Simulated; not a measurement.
# Hg2PS3: the cost of one run

Method: DFT PBE, scalar-relativistic, plane waves, PAW.

## (1) The system as given

It takes space group P-3m1 (No. 164, trigonal). The conventional cell has a = 5.993 Å, b = 5.993 Å, c = 4.917 Å, α = 90.00°, β = 90.00°, γ = 120.00°. Hg (site symmetry 3m) has 3 S at 2.25 Å in its first shell of neighbours. P (site symmetry -3m) has 6 Hg at 3.61 Å in its first shell of neighbours. S (site symmetry 2/m) has 2 Hg at 2.25 Å in its first shell of neighbours.

Coordinates:

```
Hg P S
1.0
     5.99323    0.00000    0.00000
    -2.99662    5.19029    0.00000
     0.00000    0.00000    4.91693
Hg P S
2 1 3
Direct
  0.66667 0.33333 0.29300
  0.33333 0.66667 0.70700
  0.00000 0.00000 0.50000
  0.50000 0.00000 0.00000
  0.00000 0.50000 0.00000
  0.50000 0.50000 0.00000
```

This is candidate A: CsAu3S2 type (P-3m1, No. 164).

(A quick probe on a coarse mesh, which set the mesh and smearing, is not shown.)

## (3) Rough relaxation on the coarse mesh (candidate A)

The input, input.yaml:

```yaml
crystal:
  lattice:
    - [5.9932330975, 0.0, 0.0]
    - [-2.9966165487, 5.1902921132, 0.0]
    - [0.0, 0.0, 4.9169287218]
  atoms:
    - { symbol: Hg, position: [0.6666666667, 0.3333333333, 0.293] }
    - { symbol: Hg, position: [0.3333333333, 0.6666666667, 0.707] }
    - { symbol: P, position: [0.0, 0.0, 0.5] }
    - { symbol: S, position: [0.5, 0.0, 0.0] }
    - { symbol: S, position: [0.0, 0.5, 0.0] }
    - { symbol: S, position: [0.5, 0.5, 0.0] }
basis:
  ecutwfc: 420
kpoints:
  mp_grid: { grid: [3, 3, 4] }
hamiltonian:
  xc: pbe
scf:
  occupations: { method: gaussian, width: 0.1 }
  lower_state_search: "off"
output:
  forces: true
  stress: true
  eigenvalues: true
relax:
  adjacent_minimum: "off"
  f_tol: 0.04
  max_steps: 70
  cell: { stress_tol: 0.4 }
```

On the command line:

```
> dft run input.yaml --threads 1 --pin off --max-ram 2560MiB --backend cpu --events-out ev --progress --plain --runs-dir out
```

Q: Estimate wall time and peak memory on 1 thread of Intel Xeon 6975P-C (Granite Rapids), shared host.

About 57 s, with a peak of 0.49 GiB.
